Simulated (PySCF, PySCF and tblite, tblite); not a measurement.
**C5H8O2Se: a path driven as rotation about a bond, and NMR exchange**

How fast is rotation about a bond in C5H8O2Se (`O=C(O)C[Se]C1CC1`), and when do the exchanging lines merge?

Programs: PySCF 2.14.0 with density-fitted response routines of our own, and tblite 0.8.0. All values are computed, except where a source is named. Atoms count from 0 throughout.

## Step 1: The molecule as given

16 atoms, charge 0, multiplicity 1; geometry from: force field or distance geometry start.

Bonds of the start (Å): C1–C3 1.49, C1–O2 1.39, C3–H10 1.12, C3–H9 1.10, C3–Se4 1.94, C5–C6 1.51, C5–C7 1.50, C5–H11 1.11, C6–C7 1.51, C6–H12 1.10, C6–H13 1.11, C7–H14 1.11, C7–H15 1.10, O0–C1 1.27, O2–H8 1.01, Se4–C5 1.95.

## Step 2: GFN2-xTB relaxation, start minimum

Job settings and geometry (Å):

```
{"job": {"xc": "GFN2-xTB", "basis": "xTB", "kind": "relax"}, "charge": 0, "multiplicity": 1}
O      2.027500    -0.836200     1.077400
C      2.027400     0.058200     0.173600
O      2.626700    -0.215100    -1.047100
C      1.393700     1.388000     0.424400
Se    -0.288100     1.513900    -0.539200
C     -1.200100     0.278100     0.661000
C     -1.238500    -1.152500     0.163900
C     -2.478100    -0.284400     0.101900
H      3.048400    -1.113900    -1.239500
H      2.071600     2.181700     0.085700
H      1.208600     1.527900     1.517000
H     -1.188100     0.407500     1.768100
H     -0.758800    -1.335000    -0.804800
H     -1.254800    -1.918400     0.972300
H     -3.255000    -0.531800     0.861900
H     -2.749800     0.041100    -0.917900
```

Command:

```console
OMP_NUM_THREADS=1 python ens_run.py task.json out
```

This one command runs the whole study; its stages follow in the order run.

The log of the run:

```text
step      E/eV     max force
  0    -708.52679    4.907
  1    -708.76786    5.115
  2    -708.98272    0.998
  3    -709.06901    0.875
  4    -709.15503    0.610
  5    -709.18129    0.383
  6    -709.20769    0.391
  7    -709.21691    0.360
  8    -709.22418    0.264
  9    -709.22919    0.186
 10    -709.23372    0.151
 11    -709.23655    0.140
 12    -709.23881    0.111
 13    -709.24113    0.116
 14    -709.24377    0.148
 15    -709.24639    0.156
 16    -709.24865    0.113
 17    -709.25031    0.090
 18    -709.25136    0.069
 19    -709.25195    0.070
 20    -709.25243    0.059
 21    -709.25295    0.063
 22    -709.25343    0.055
 23    -709.25380    0.047
 24    -709.25409    0.039
 25    -709.25441    0.043
 26    -709.25476    0.049
 27    -709.25509    0.051
 28    -709.25536    0.037
 29    -709.25561    0.046
 30    -709.25585    0.041
 31    -709.25609    0.053
 32    -709.25632    0.055
 33    -709.25655    0.037
 34    -709.25675    0.037
 35    -709.25688    0.032
 36    -709.25694    0.024
 37    -709.25700    0.022
 38    -709.25708    0.029
 39    -709.25719    0.034
 40    -709.25728    0.025
 41    -709.25733    0.018
 42    -709.25735    0.011
 43    -709.25738    0.014
 44    -709.25741    0.019
 45    -709.25744    0.017
 46    -709.25746    0.016
 47    -709.25749    0.014
 48    -709.25752    0.015
 49    -709.25755    0.016
 50    -709.25757    0.015
 51    -709.25761    0.017
 52    -709.25765    0.022
 53    -709.25771    0.026
 54    -709.25779    0.032
 55    -709.25788    0.034
 56    -709.25797    0.029
 57    -709.25804    0.019
 58    -709.25807    0.012
 59    -709.25809    0.009
 60    -709.25810    0.008
 61    -709.25811    0.010
 62    -709.25812    0.012
 63    -709.25813    0.008
 64    -709.25814    0.008
 65    -709.25814    0.013
 66    -709.25814    0.004
 67    -709.25814    0.002
```

Relaxing gained 0.731 eV and moved the atoms by 0.13 Å on average (rms).

## Step 3: Relaxed scan, rotation

Job settings and geometry (Å):

```
{"job": {"xc": "GFN2-xTB", "basis": "xTB", "coordinate": [["t", [0, 1, 2, 8], 0.5], ["t", [3, 1, 2, 8], 0.5]], "kind": "drive"}, "charge": 0, "multiplicity": 1}
O      1.865609    -0.911263     0.958933
C      2.002239     0.022805     0.214592
O      2.586554    -0.083037    -0.985631
C      1.504287     1.407023     0.466071
Se    -0.246790     1.557145    -0.445525
C     -1.200490     0.246224     0.622058
C     -1.246894    -1.184369     0.186093
C     -2.472102    -0.334526     0.086308
H      2.851025    -1.000419    -1.156167
H      2.147959     2.155043     0.007457
H      1.353615     1.593395     1.528429
H     -1.135789     0.468367     1.680369
H     -0.748030    -1.454948    -0.732716
H     -1.190681    -1.944697     0.949737
H     -3.284491    -0.499149     0.778160
H     -2.793620    -0.028649    -0.899479
```

The log of the run:

```text
point  coordinate     E/eV
  0    -73.100     -709.22601
  1    -58.500     -709.13753
  2    -43.700     -709.01208
  3    -28.600     -708.87590
  4    -13.200     -708.76541
  5      2.400     -708.71482
  6     17.900     -708.73574
  7     33.300     -708.80839
  8     48.300     -708.89906
  9     63.100     -708.99431
 10     77.800     -709.04278
 11     92.400     -709.04942
```

The highest point is number 5, 11.8 kcal/mol above the first.

## Step 4: Nudged elastic band, leg 1

Changed since step 3:

```diff
@@ -1,2 +1,2 @@
-{"job": {"xc": "GFN2-xTB", "basis": "xTB", "coordinate": [["t", [0, 1, 2, 8], 0.5], ["t", [3, 1, 2, 8], 0.5]], "kind": "drive"}, "charge": 0, "multiplicity": 1}
+{"job": {"xc": "GFN2-xTB", "basis": "xTB", "kind": "neb"}, "charge": 0, "multiplicity": 1}
 O      1.865609    -0.911263     0.958933
```

The log of the run:

```text
image   E - E0 / eV
  0       0.0000
  1       0.1496
  2       0.5434
  3       0.4105
  4       0.2182
  5       0.2062
  6       0.2038
```

The highest point is number 2, 12.5 kcal/mol above the first.

## Step 5: Saddle search, leg 1

Job settings and geometry (Å):

```
{"job": {"xc": "GFN2-xTB", "basis": "xTB", "kind": "saddle"}, "charge": 0, "multiplicity": 1}
O      1.837089    -0.883315     0.968830
C      2.059450    -0.030200     0.161530
O      2.830204    -0.265580    -0.944769
C      1.547245     1.374096     0.265556
Se    -0.150356     1.435115    -0.761817
C     -1.154782     0.212559     0.363356
C     -1.256929    -1.234565    -0.003342
C     -2.450810    -0.344354    -0.136167
H      2.305014    -0.444719    -1.730455
H      2.219810     2.089303    -0.205158
H      1.320978     1.652555     1.295142
H     -1.073849     0.486266     1.407830
H     -0.777049    -1.567936    -0.911901
H     -1.222264    -1.959911     0.794319
H     -3.261376    -0.444224     0.569851
H     -2.772375    -0.075090    -1.132807
```

The log of the run:

```text
step      E/eV     max force
  0    -708.71477   0.0575
  1    -708.71603   0.0671
  2    -708.71645   0.0918
  3    -708.71729   0.0463
  4    -708.71714   0.0804
  5    -708.71753   0.0704
  6    -708.71772   0.0054
  7    -708.71773   0.0017
lowest wavenumbers (cm-1): -603.6 25.7 44.3 63.2 115.2 130.3
```

Point group C1; 1 imaginary mode, 604i cm⁻¹, carried by H8, O2. Steps downhill from it reached both ends.

## Step 6: Shieldings, start: PBE0/pcSseg-1 in chloroform

Job settings and geometry (Å):

```
{"job": {"kind": "nmr", "xc": "PBE0", "basis": "pcSseg-1", "solvent": "chloroform", "pop": false}, "charge": 0, "multiplicity": 1}
O      1.865609    -0.911263     0.958933
C      2.002239     0.022805     0.214592
O      2.586554    -0.083037    -0.985631
C      1.504287     1.407023     0.466071
Se    -0.246790     1.557145    -0.445525
C     -1.200490     0.246224     0.622058
C     -1.246894    -1.184369     0.186093
C     -2.472102    -0.334526     0.086308
H      2.851025    -1.000419    -1.156167
H      2.147959     2.155043     0.007457
H      1.353615     1.593395     1.528429
H     -1.135789     0.468367     1.680369
H     -0.748030    -1.454948    -0.732716
H     -1.190681    -1.944697     0.949737
H     -3.284491    -0.499149     0.778160
H     -2.793620    -0.028649    -0.899479
```

The log of the run:

```text
coarse grid: 63368 points
cycle   1  E = -2746.2071020669  dE =  3.032e-01  |g| = 1.129e+00  |ddm| = 3.765e+00
cycle   2  E = -2745.9353941906  dE =  2.717e-01  |g| = 1.581e+00  |ddm| = 1.537e+00
cycle   3  E = -2746.3536223764  dE = -4.182e-01  |g| = 3.389e-01  |ddm| = 1.167e+00
cycle   4  E = -2746.3713304904  dE = -1.771e-02  |g| = 1.278e-01  |ddm| = 2.502e-01
cycle   5  E = -2746.3740117073  dE = -2.681e-03  |g| = 2.352e-02  |ddm| = 8.183e-02
cycle   6  E = -2746.3740947051  dE = -8.300e-05  |g| = 6.851e-03  |ddm| = 1.645e-02
cycle   7  E = -2746.3741044428  dE = -9.738e-06  |g| = 1.504e-03  |ddm| = 7.230e-03
final grid: 134512 points
cycle   8  E = -2746.3741110163  dE =  4.979e-07  |g| = 2.214e-03  |ddm| = 3.783e-03
cycle   9  E = -2746.3741095184  dE =  1.498e-06  |g| = 3.515e-03  |ddm| = 4.636e-03
cycle  10  E = -2746.3741121420  dE = -2.624e-06  |g| = 4.224e-04  |ddm| = 2.620e-03
cycle  11  E = -2746.3741121773  dE = -3.536e-08  |g| = 5.608e-05  |ddm| = 3.252e-04
cycle  12  E = -2746.3741121778  dE = -4.657e-10  |g| = 1.412e-05  |ddm| = 4.748e-05
converged SCF energy = -2746.3741121778

GIAO shielding tensors (ppm)
atom      isotropic    diamagn.    paramagn.     s11        s22        s33       span
  0 O      -93.255     405.090    -498.346   -341.520   -202.871    264.625    606.145
  1 C        9.131     249.795    -240.664    -89.596     35.883     81.107    170.702
  2 O      127.530     393.199    -265.668    -21.076    152.852    250.815    271.891
  3 C      152.175     250.150     -97.975    144.301    152.426    159.797     15.496
  4 Se    1403.745    2998.733   -1594.988   1061.344   1336.320   1813.569    752.225
  5 C      165.998     249.713     -83.715    125.877    153.856    218.262     92.385
  6 C      174.005     250.138     -76.134    131.827    175.575    214.612     82.785
  7 C      184.334     256.238     -71.903    153.454    181.634    217.915     64.462
  8 H       25.135      30.817      -5.682     19.167     22.332     33.904     14.738
  9 H       28.489      29.031      -0.542     23.645     25.809     36.014     12.369
 10 H       28.384      29.922      -1.538     23.520     26.373     35.258     11.738
 11 H       29.580      31.620      -2.040     21.940     27.178     39.622     17.682
 12 H       31.188      31.982      -0.794     26.265     28.935     38.365     12.100
 13 H       30.555      30.981      -0.426     25.183     25.870     40.614     15.431
 14 H       30.790      30.158       0.632     24.615     25.946     41.809     17.194
 15 H       31.169      31.729      -0.560     24.376     29.262     39.869     15.493
```

It took 31 s on 1 thread of Arm Neoverse V1, shared host; peak memory 0.93 GiB.

Key values: HOMO -6.39 eV, LUMO -0.57 eV; dipole 0.33 D.

[end of part 1 of 2]
